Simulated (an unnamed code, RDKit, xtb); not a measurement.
# Isomers of C4H6F2O3, a sample narrowed down

A sample of isomers of C4H6F2O3 is drawn. Aim: find which of them has the lowest free energy at 298.15 K, then its properties. The sample is small against all isomers, and the most stable one of this formula need not be in it.

The funnel: GFN2-xTB relaxations, single points with a density functional, relaxations at B3LYP/def2-SVP, harmonic vibrations (at GFN2-xTB), and a last energy at a higher level. All values are calculated.

## (1) Candidates

Isomers were taken from a list of plausible structures; this is a sample, not all of them. That gives 11 candidates.

```
label                          SMILES     spin
 c043         F[C@@H]1OCOC[C@@H](F)O1  singlet
 c134  C[C@@H]1O[C@@H](F)O[C@@H](F)O1  singlet
 c233                  O=C(O)CCOC(F)F  singlet
 c234                   FC(F)C1OCOCO1  singlet
 c243                   FC(F)OC1OCCO1  singlet
 c347                  COCC(=O)OC(F)F  singlet
 c482                  CC(=O)OCOC(F)F  singlet
 c490            CO[C@@H]1OCC(F)(F)O1  singlet
 c589              C[C@H](F)OC(=O)OCF  singlet
 c643              FC(F)O[C@@H]1COCO1  singlet
 c963         FC[C@@H]1OCO[C@@H](F)O1  singlet
```

Candidates are built by distance geometry, with a force field where one applies, in up to four conformers (letters a to d).

## (2) Cheap relaxation of all starts

All 31 starts are relaxed the same way. One of them, c963d (taken from a list of plausible isomers, embedded by distance geometry and MMFF94), in full:

The input, start.xyz:

```xyz
15
c963d
C     -1.320403    -0.439148     0.147615
C     -0.379458     0.405749     0.964784
C      1.162164     2.134116     0.667501
C      1.528322     0.455555     2.198511
F     -2.546921     0.041820     0.185234
F      1.026055     0.154220     3.403652
O     -0.058416     1.598069     0.185251
O      1.419263     1.847642     1.996759
O      0.766770    -0.335356     1.231799
H     -1.370084    -1.462042     0.476518
H     -1.008468    -0.482007    -0.897134
H     -0.927283     0.709212     1.895971
H      1.980283     1.757178     0.037972
H      1.099954     3.231530     0.500290
H      2.575978     0.159406     2.109524
```

Launch:

```console
$ xtb start.xyz --gfn 2 --opt
```

Log (excerpt; [...] marks lines left out):

```text
* xtb version 6.7.1
[...]
          :  # basis functions                  42          :
[...]
          :  # electrons                        54          :
[...]
          :  Hamiltonian                  GFN2-xTB          :
[...]
          :  net charge                          0          :
          :  unpaired electrons                  0          :
[...]
   *** convergence criteria satisfied after 10 iterations ***
[...]
   *** GEOMETRY OPTIMIZATION CONVERGED AFTER 36 ITERATIONS ***
[...]
   *** convergence criteria satisfied after 3 iterations ***
[...]
         ::                     SUMMARY                     ::
         :::::::::::::::::::::::::::::::::::::::::::::::::::::
         :: total energy             -33.301662738586 Eh    ::
         :: gradient norm              0.000559075826 Eh/a0 ::
         :: HOMO-LUMO gap             10.871169749394 eV    ::
         ::.................................................::
         :: SCC energy               -33.476189625904 Eh    ::
         :: -> isotropic ES            0.088677235793 Eh    ::
         :: -> anisotropic ES         -0.002441187339 Eh    ::
         :: -> anisotropic XC         -0.017026299172 Eh    ::
         :: -> dispersion             -0.009631004082 Eh    ::
         :: repulsion energy           0.174526887318 Eh    ::
         :: add. restraining           0.000000000000 Eh    ::
         :: total charge              -0.000000000000 e     ::
         :::::::::::::::::::::::::::::::::::::::::::::::::::::
[...]
        27        2.0000           -0.4486789             -12.2092 (HOMO)
        28                         -0.0491708              -1.3380 (LUMO)
[...]
     #   Z          covCN         q      C6AA      α(0)
     1   6          3.606     0.085    19.677     6.410
     2   6          3.686     0.250    16.913     5.887
     3   6          3.639     0.227    17.383     5.996
     4   6          3.504     0.426    15.697     5.871
     5   9          0.784    -0.230    11.545     4.014
     6   9          0.783    -0.251    11.778     4.054
     7   8          1.703    -0.301    19.019     5.888
     8   8          1.702    -0.318    19.303     5.932
     9   8          1.703    -0.331    19.542     5.969
    10   1          0.924     0.087     1.912     2.162
    11   1          0.924     0.075     2.027     2.226
    12   1          0.923     0.083     1.945     2.181
    13   1          0.922     0.033     2.548     2.496
    14   1          0.924     0.092     1.860     2.133
[...]
     #   Z sym  total        # sym  WBO       # sym  WBO       # sym  WBO
 ---------------------------------------------------------------------------
     1   6      3.905 --     2      0.970    11      0.966    10      0.964
                             5      0.956
     2   6      3.907 --     7      0.979     1      0.970    12      0.947
                             9      0.942
     3   6      3.910 --     7      1.003    14      0.960    13      0.958
                             8      0.944
     4   6      3.893 --     8      1.013     9      1.008    15      0.937
                             6      0.899
     5   9      1.017 --     1      0.956
     6   9      1.017 --     4      0.899
     7   8      2.120 --     3      1.003     2      0.979
     8   8      2.117 --     4      1.013     3      0.944
     9   8      2.110 --     4      1.008     2      0.942
[...]
molecular dipole:
                 x           y           z       tot (Debye)
 q only:        0.552      -0.286      -0.867
   full:        0.751      -0.407      -0.953       3.253
molecular quadrupole (traceless):
[...]
          | TOTAL ENERGY              -33.301662738586 Eh   |
          | GRADIENT NORM               0.000559075826 Eh/α |
          | HOMO-LUMO GAP              10.871169749394 eV   |
           -------------------------------------------------
[...]
```

Hardware: 4 threads of Arm Neoverse V2, shared host.

## (3) What the search left

31 of the 31 relaxations converged; 4 ended on a minimum already found. 27 distinct structures remain, the lowest 22 here:

```
label  start                    SMILES after     spin  energy (kcal/mol)
c134a  drawn  C[C@@H]1O[C@@H](F)O[C@@H](F)O1  singlet                0.0
c589b  drawn              C[C@H](F)OC(=O)OCF  singlet                5.4
c589a  drawn              C[C@H](F)OC(=O)OCF  singlet                5.9
c134b  drawn  C[C@@H]1O[C@@H](F)O[C@@H](F)O1  singlet                6.8
c490a  drawn            CO[C@@H]1OCC(F)(F)O1  singlet               11.2
c490b  drawn            CO[C@@H]1OCC(F)(F)O1  singlet               12.2
c482d  drawn                  CC(=O)OCOC(F)F  singlet               14.1
c243a  drawn                   FC(F)OC1OCCO1  singlet               14.5
c482c  drawn                  CC(=O)OCOC(F)F  singlet               15.4
c233a  drawn                  O=C(O)CCOC(F)F  singlet               15.5
c482a  drawn                  CC(=O)OCOC(F)F  singlet               15.6
c233c  drawn                  O=C(O)CCOC(F)F  singlet               15.8
c963d  drawn         FC[C@@H]1OCO[C@@H](F)O1  singlet               17.4
c233b  drawn                  O=C(O)CCOC(F)F  singlet               17.4
c963a  drawn         FC[C@@H]1OCO[C@@H](F)O1  singlet               17.6
c233d  drawn                  O=C(O)CCOC(F)F  singlet               17.9
c043b  drawn         F[C@@H]1OCOC[C@@H](F)O1  singlet               18.4
c643b  drawn              FC(F)O[C@@H]1COCO1  singlet               18.7
c643a  drawn              FC(F)O[C@@H]1COCO1  singlet               20.2
c963b  drawn         FC[C@@H]1OCO[C@@H](F)O1  singlet               20.3
c043a  drawn         F[C@@H]1OCOC[C@@H](F)O1  singlet               20.6
c234a  drawn                   FC(F)C1OCOCO1  singlet               26.7
```

## (4) Single points on the low minima

A choice of the minima (the low ones first, few conformers of a pattern, up to a cap) and the lowest that fell apart get a single point at r2SCAN-D4/def2-SVP on the tight-binding geometry, and one at HF/STO-3G for comparison. The lowest singlets are also tried as triplets at the same geometry (label ending in t). Within 30 kcal/mol but not screened, among others: c482a, c233b, c233d, c963b, c043a, c234a, c347a, c347b, c234d, c234c and 1 more. The first, c134a:

The input, input.yaml:

```yaml
crystal:
  periodic: [false, false, false]
  atoms:
    - symbol: C
      position_ang: [-1.310439, 1.702636, -1.502669]
    - symbol: C
      position_ang: [-1.041890, 0.796850, -0.321490]
    - symbol: C
      position_ang: [0.668648, -0.264840, 0.797342]
    - symbol: C
      position_ang: [-1.333933, -1.370381, 0.404123]
    - symbol: F
      position_ang: [0.390812, 0.285809, 2.027515]
    - symbol: F
      position_ang: [-2.010795, -1.042684, 1.556420]
    - symbol: O
      position_ang: [0.361840, 0.630030, -0.179605]
    - symbol: O
      position_ang: [0.014988, -1.477345, 0.686123]
    - symbol: O
      position_ang: [-1.634340, -0.470395, -0.570194]
    - symbol: H
      position_ang: [-0.824346, 2.657891, -1.334989]
    - symbol: H
      position_ang: [-0.910257, 1.242855, -2.400759]
    - symbol: H
      position_ang: [-2.381170, 1.840024, -1.610140]
    - symbol: H
      position_ang: [-1.453245, 1.212174, 0.613746]
    - symbol: H
      position_ang: [1.746733, -0.466494, 0.772715]
    - symbol: H
      position_ang: [-1.686941, -2.362600, 0.096368]
basis:
  gaussian: {orbitals: def2-SVP}
total_charge: 0
hamiltonian: {xc: r2scan, dispersion: d4}
scf: {lower_state_search: "off"}
```

Launch:

```console
$ dft run input.yaml --threads 4 --pin off --max-ram 7830MiB --events-out events.jsonl --progress --plain --runs-dir runs
```

Log (excerpt; [...] marks lines left out):

```text
Warning: RAYON_NUM_THREADS=4 ignored (pool sized by the plan → 4); use --threads N
Functional definition: r2SCAN
  name "r2SCAN"
[...]
1705 factors; their error is unknown
[...]
mean field -15801.00156920 eV, -580.6760973647 hartree, gradient 5.6e-6 eV, S^2 0.000000; 0 other end points of the search recorded, 0 dependent functions left out
reference -15801.00157849 eV, -580.6760977061 hartree; 36, 36 occupied and 120, 120 virtual orbitals, 1705 factors
Total energy: -15801.09345037 eV, -580.6794739351 hartree
Checks for a lower state left out: stability, starts, cluster_reference, orbital_swaps, neighbouring_geometries, increment
```

It took 2.2 s on 4 threads of Arm Neoverse V2, shared host; peak memory 0.22 GiB.

Relative energies in kcal/mol, each column from its lowest structure that stays in one piece:

```
 label                          SMILES     spin  GFN2-xTB  HF/STO-3G  r2SCAN-D4/def2-SVP
 c233a                  O=C(O)CCOC(F)F  singlet      15.5       34.8                 0.0
 c233c                  O=C(O)CCOC(F)F  singlet      15.8       34.4                 1.0
 c589b              C[C@H](F)OC(=O)OCF  singlet       5.4       23.9                 2.7
 c589a              C[C@H](F)OC(=O)OCF  singlet       5.9       24.0                 3.0
 c482d                  CC(=O)OCOC(F)F  singlet      14.1       27.7                 3.8
 c482c                  CC(=O)OCOC(F)F  singlet      15.4       27.8                 4.3
 c134a  C[C@@H]1O[C@@H](F)O[C@@H](F)O1  singlet       0.0        0.0                 9.1
 c134b  C[C@@H]1O[C@@H](F)O[C@@H](F)O1  singlet       6.8        4.9                15.6
 c490a            CO[C@@H]1OCC(F)(F)O1  singlet      11.2        2.3                19.1
 c490b            CO[C@@H]1OCC(F)(F)O1  singlet      12.2        2.2                19.9
 c243a                   FC(F)OC1OCCO1  singlet      14.5        7.0                22.4
 c643b              FC(F)O[C@@H]1COCO1  singlet      18.7        9.4                26.3
 c643a              FC(F)O[C@@H]1COCO1  singlet      20.2       11.1                27.5
 c043b         F[C@@H]1OCOC[C@@H](F)O1  singlet      18.4       16.2                28.2
 c963a         FC[C@@H]1OCO[C@@H](F)O1  singlet      17.6       17.4                30.8
 c963d         FC[C@@H]1OCO[C@@H](F)O1  singlet      17.4       17.9                32.9
c233at                  O=C(O)CCOC(F)F  triplet         –          –               125.1
c589bt              C[C@H](F)OC(=O)OCF  triplet         –          –               153.4
```

Measured from c233a, GFN2-xTB misplaces c963d by 31 kcal/mol against r2SCAN-D4/def2-SVP, so minima dropped on its energies alone could hide the lowest isomer.

## (5) Relaxing the best candidates

5 candidates are relaxed at B3LYP/def2-SVP (chosen among the lowest in one piece, one conformer a pattern). The first, c233a:

The input, input.yaml:

```yaml
crystal:
  periodic: [false, false, false]
  atoms:
    - {symbol: C, position_ang: [0.468083, 2.017234, -0.073386]}
    - {symbol: C, position_ang: [0.644826, 1.212627, 1.194274]}
    - {symbol: C, position_ang: [0.268648, -0.257226, 1.008913]}
    - {symbol: C, position_ang: [0.930503, -1.282249, -1.016483]}
    - {symbol: F, position_ang: [2.060707, -1.494250, -1.705488]}
    - {symbol: F, position_ang: [0.255957, -2.469355, -1.040099]}
    - {symbol: O, position_ang: [-0.125241, 1.651971, -1.052442]}
    - {symbol: O, position_ang: [1.043923, 3.213979, 0.021317]}
    - {symbol: O, position_ang: [1.260775, -0.940930, 0.246031]}
    - {symbol: H, position_ang: [0.919651, 3.724485, -0.794980]}
    - {symbol: H, position_ang: [0.015863, 1.660990, 1.965632]}
    - {symbol: H, position_ang: [1.683793, 1.295489, 1.514641]}
    - {symbol: H, position_ang: [0.236150, -0.756262, 1.980410]}
    - {symbol: H, position_ang: [-0.709346, -0.342329, 0.525992]}
    - {symbol: H, position_ang: [0.309647, -0.547443, -1.557644]}
basis:
  gaussian: {orbitals: def2-SVP}
hamiltonian: {xc: {name: B3LYP}}
scf: {lower_state_search: "off"}
relax: {f_tol: 0.006}
```

Launch:

```console
$ dft run input.yaml --threads 4 --pin off --max-ram 7830MiB --events-out events.jsonl --progress --plain --runs-dir runs
```

Log (excerpt; [...] marks lines left out):

```text
Warning: RAYON_NUM_THREADS=4 ignored (pool sized by the plan → 4); use --threads N
[...]
Functional definition: B3LYP
  name "B3LYP"
[...]
1701 factors; integrals over basis functions are off by at most 3.6e-4 eV
[...]
mean field -15809.07168562 eV, -580.9726686729 hartree, gradient 5.8e-6 eV, S^2 0.000000; 0 other end points of the search recorded, 0 dependent functions left out
[...]
reference -15809.07191925 eV, -580.9726772585 hartree; 36, 36 occupied and 120, 120 virtual orbitals, 1701 factors
relax step   1: F+E_penalty+E_count = -15809.07168562 eV  Δ(F+E_penalty+E_count) = +0.000e0 eV  max|allowed force component| = 7.961e-1 eV/Å  Δτ_max = 0.0000 Å  (17 SCF iters, accepted)
[...]
relax step   4: F+E_penalty+E_count = -15809.12532668 eV  Δ(F+E_penalty+E_count) = -4.732e-3 eV  max|allowed force component| = 1.443e-1 eV/Å  Δτ_max = 0.0416 Å  (20 SCF iters, accepted)
[...]
Atom 6 at    -0.011625     1.738083    -1.081643 Å, force    -0.000145    -0.000251    -0.000613 eV/Å
Atom 7 at     0.992905     3.323055     0.143157 Å, force     0.000245     0.000129     0.000240 eV/Å
Atom 8 at     1.330036    -0.802903     0.110708 Å, force     0.002170    -0.002503    -0.001898 eV/Å
Atom 9 at     0.853492     3.815360    -0.684768 Å, force     0.000378     0.000273     0.000240 eV/Å
Atom 10 at    -0.034770     1.640170     1.968241 Å, force     0.000188     0.000486    -0.000222 eV/Å
Atom 11 at     1.661145     1.337548     1.588703 Å, force    -0.000309    -0.000416    -0.000183 eV/Å
Atom 12 at     0.280926    -0.790451     1.879948 Å, force     0.000332     0.000332    -0.000674 eV/Å
Atom 13 at    -0.673291    -0.322562     0.452327 Å, force     0.000596    -0.000086     0.000064 eV/Å
Atom 14 at     0.281185    -0.713128    -1.663567 Å, force     0.000471    -0.000136     0.000032 eV/Å
Dipole moment:    -0.233004     0.644031     0.392153 e Å
Checks for a lower state left out: stability, starts, cluster_reference, orbital_swaps, neighbouring_geometries, increment
```

Run time: 29 s. Hardware: 4 threads of Arm Neoverse V2, shared host; peak memory 0.43 GiB.

Energy change by step (eV): 0.0000, -0.0373, -0.0489, -0.0536, -0.0566, -0.0609, -0.0630, -0.0635, -0.0636, -0.0636, -0.0636, -0.0636.

After the run. Bond lengths: C1–C2 1.514 Å, C2–C3 1.519 Å, C4–F5 1.340 Å, C4–F6 1.365 Å, C1–O7 1.208 Å, C1–O8 1.343 Å, C3–O9 1.426 Å, C4–O9 1.362 Å, O8–H10 0.973 Å, C2–H11 1.104 Å, C2–H12 1.102 Å, C3–H13 1.102 Å, C3–H14 1.102 Å, C4–H15 1.105 Å. Some angles: C1–C2–C3 112.6°, C2–C1–O7 125.3°, C2–C1–O8 111.9°, O7–C1–O8 122.8°, C2–C3–O9 109.5°, F5–C4–F6 107.7°, F5–C4–O9 107.2°, F6–C4–O9 110.5°, C3–O9–C4 116.3°, C1–C2–H11 107.8°.

## (6) After refinement

```
label     spin  r2SCAN-D4/def2-SVP (kcal/mol)  B3LYP/def2-SVP, relaxed (kcal/mol)  time
c233a  singlet                            0.0                                 0.0  29 s
c589b  singlet                            2.7                                 2.2  25 s
c482d  singlet                            3.8                                 4.4  43 s
c134a  singlet                            9.1                                11.8  18 s
c490a  singlet                           19.1                                20.7  28 s
```

c233a: Bond lengths: C1–C2 1.514 Å, C2–C3 1.519 Å, C4–F5 1.340 Å, C4–F6 1.365 Å, C1–O7 1.208 Å, C1–O8 1.343 Å, C3–O9 1.426 Å, C4–O9 1.362 Å, O8–H10 0.973 Å, C2–H11 1.104 Å, C2–H12 1.102 Å, C3–H13 1.102 Å, C3–H14 1.102 Å, C4–H15 1.105 Å. Some angles: C1–C2–C3 112.6°, C2–C1–O7 125.3°, C2–C1–O8 111.9°, O7–C1–O8 122.8°, C2–C3–O9 109.5°, F5–C4–F6 107.7°, F5–C4–O9 107.2°, F6–C4–O9 110.5°, C3–O9–C4 116.3°, C1–C2–H11 107.8°.

c589b: Bond lengths: C1–C2 1.507 Å, C2–F5 1.371 Å, C4–F6 1.360 Å, C2–O7 1.417 Å, C3–O7 1.342 Å, C3–O8 1.199 Å, C3–O9 1.348 Å, C4–O9 1.405 Å, C1–H10 1.100 Å, C1–H11 1.099 Å, C1–H12 1.100 Å, C2–H13 1.101 Å, C4–H14 1.100 Å, C4–H15 1.100 Å. Some angles: C1–C2–F5 110.1°, C1–C2–O7 108.2°, F5–C2–O7 107.9°, F6–C4–O9 109.8°, C2–O7–C3 117.1°, O7–C3–O8 126.7°, O7–C3–O9 107.2°, O8–C3–O9 126.1°, C3–O9–C4 116.7°, C1–C2–H13 114.0°.

c482d: Bond lengths: C1–C2 1.503 Å, C4–F5 1.358 Å, C4–F6 1.340 Å, C2–O7 1.204 Å, C2–O8 1.364 Å, C3–O8 1.418 Å, C3–O9 1.400 Å, C4–O9 1.370 Å, C1–H10 1.096 Å, C1–H11 1.102 Å, C1–H12 1.099 Å, C3–H13 1.102 Å, C3–H14 1.096 Å, C4–H15 1.104 Å. Some angles: C1–C2–O7 126.1°, C1–C2–O8 110.8°, O7–C2–O8 123.1°, F5–C4–F6 107.4°, F5–C4–O9 110.1°, F6–C4–O9 107.5°, C2–O8–C3 117.8°, O8–C3–O9 112.3°, C3–O9–C4 117.8°, C2–C1–H10 109.7°.

c134a: Bond lengths: C1–C2 1.505 Å, C3–F5 1.371 Å, C4–F6 1.371 Å, C2–O7 1.421 Å, C3–O7 1.375 Å, C3–O8 1.392 Å, C4–O8 1.392 Å, C2–O9 1.421 Å, C4–O9 1.375 Å, C1–H10 1.099 Å, C1–H11 1.100 Å, C1–H12 1.099 Å, C2–H13 1.104 Å, C3–H14 1.099 Å, C4–H15 1.099 Å. Some angles: C1–C2–O7 109.0°, C1–C2–O9 109.0°, O7–C2–O9 108.7°, F5–C3–O7 109.8°, F5–C3–O8 109.2°, O7–C3–O8 113.0°, F6–C4–O8 109.2°, F6–C4–O9 109.8°, O8–C4–O9 113.0°, C2–O7–C3 113.1°.

## (7) Harmonic analysis of the finalists

The lowest few in one piece go on as finalists (c490a drops out). In this search the thermal terms come from GFN2-xTB at its own nearest minimum. The first, c233a:

The input, start.xyz:

```xyz
15
c233a
C      0.497841     2.088530    -0.044014
C      0.638079     1.229251     1.195075
C      0.314404    -0.230939     0.931530
C      0.914309    -1.379151    -1.050780
F      2.012975    -1.728876    -1.734117
F      0.206328    -2.517255    -0.794113
O     -0.011625     1.738083    -1.081643
O      0.992905     3.323055     0.143157
O      1.330036    -0.802903     0.110708
H      0.853492     3.815360    -0.684768
H     -0.034770     1.640170     1.968241
H      1.661145     1.337548     1.588703
H      0.280926    -0.790451     1.879948
H     -0.673291    -0.322562     0.452327
H      0.281185    -0.713128    -1.663567
```

Launch:

```console
$ xtb start.xyz --gfn 2 --ohess tight
```

Log (excerpt; [...] marks lines left out):

```text
* xtb version 6.7.1
[...]
          :  # basis functions                  42          :
[...]
          :  # electrons                        54          :
[...]
          :  Hamiltonian                  GFN2-xTB          :
[...]
          :  net charge                          0          :
          :  unpaired electrons                  0          :
[...]
   *** convergence criteria satisfied after 11 iterations ***
[...]
   *** GEOMETRY OPTIMIZATION CONVERGED AFTER 59 ITERATIONS ***
[...]
   *** convergence criteria satisfied after 3 iterations ***
[...]
         ::                     SUMMARY                     ::
         :::::::::::::::::::::::::::::::::::::::::::::::::::::
         :: total energy             -33.307393749941 Eh    ::
         :: gradient norm              0.000230955965 Eh/a0 ::
         :: HOMO-LUMO gap              5.212814662808 eV    ::
         ::.................................................::
         :: SCC energy               -33.522247294280 Eh    ::
         :: -> isotropic ES            0.094682738012 Eh    ::
         :: -> anisotropic ES         -0.001353862702 Eh    ::
         :: -> anisotropic XC         -0.014462453384 Eh    ::
         :: -> dispersion             -0.009675337186 Eh    ::
         :: repulsion energy           0.214853544339 Eh    ::
         :: add. restraining           0.000000000000 Eh    ::
         :: total charge              -0.000000000000 e     ::
         :::::::::::::::::::::::::::::::::::::::::::::::::::::
[...]
        27        2.0000           -0.4442868             -12.0897 (HOMO)
        28                         -0.2527191              -6.8768 (LUMO)
[...]
molecular dipole:
                 x           y           z       tot (Debye)
 q only:       -0.383       0.918       1.028
   full:       -0.521       1.127       0.926       3.936
molecular quadrupole (traceless):
[...]
          | TOTAL ENERGY              -33.307393749944 Eh   |
          | TOTAL ENTHALPY            -33.192992045639 Eh   |
          | TOTAL FREE ENERGY         -33.238067682948 Eh   |
          | GRADIENT NORM               0.000230936722 Eh/α |
[...]
```

## (8) Zero-point energy and free-energy terms

As xtb prints them, at 298.15 K, with its own treatment of low modes:

```
label                          SMILES     spin  lowest mode (cm⁻¹)  zero-point (kcal/mol)  G − E (kcal/mol)
c233a                  O=C(O)CCOC(F)F  singlet                  44                   65.5              43.5
c589b              C[C@H](F)OC(=O)OCF  singlet                  41                   65.3              42.8
c482d                  CC(=O)OCOC(F)F  singlet                  56                   65.0              42.6
c134a  C[C@@H]1O[C@@H](F)O[C@@H](F)O1  singlet                 114                   66.6              46.0
```

[end of part 1 of 2]
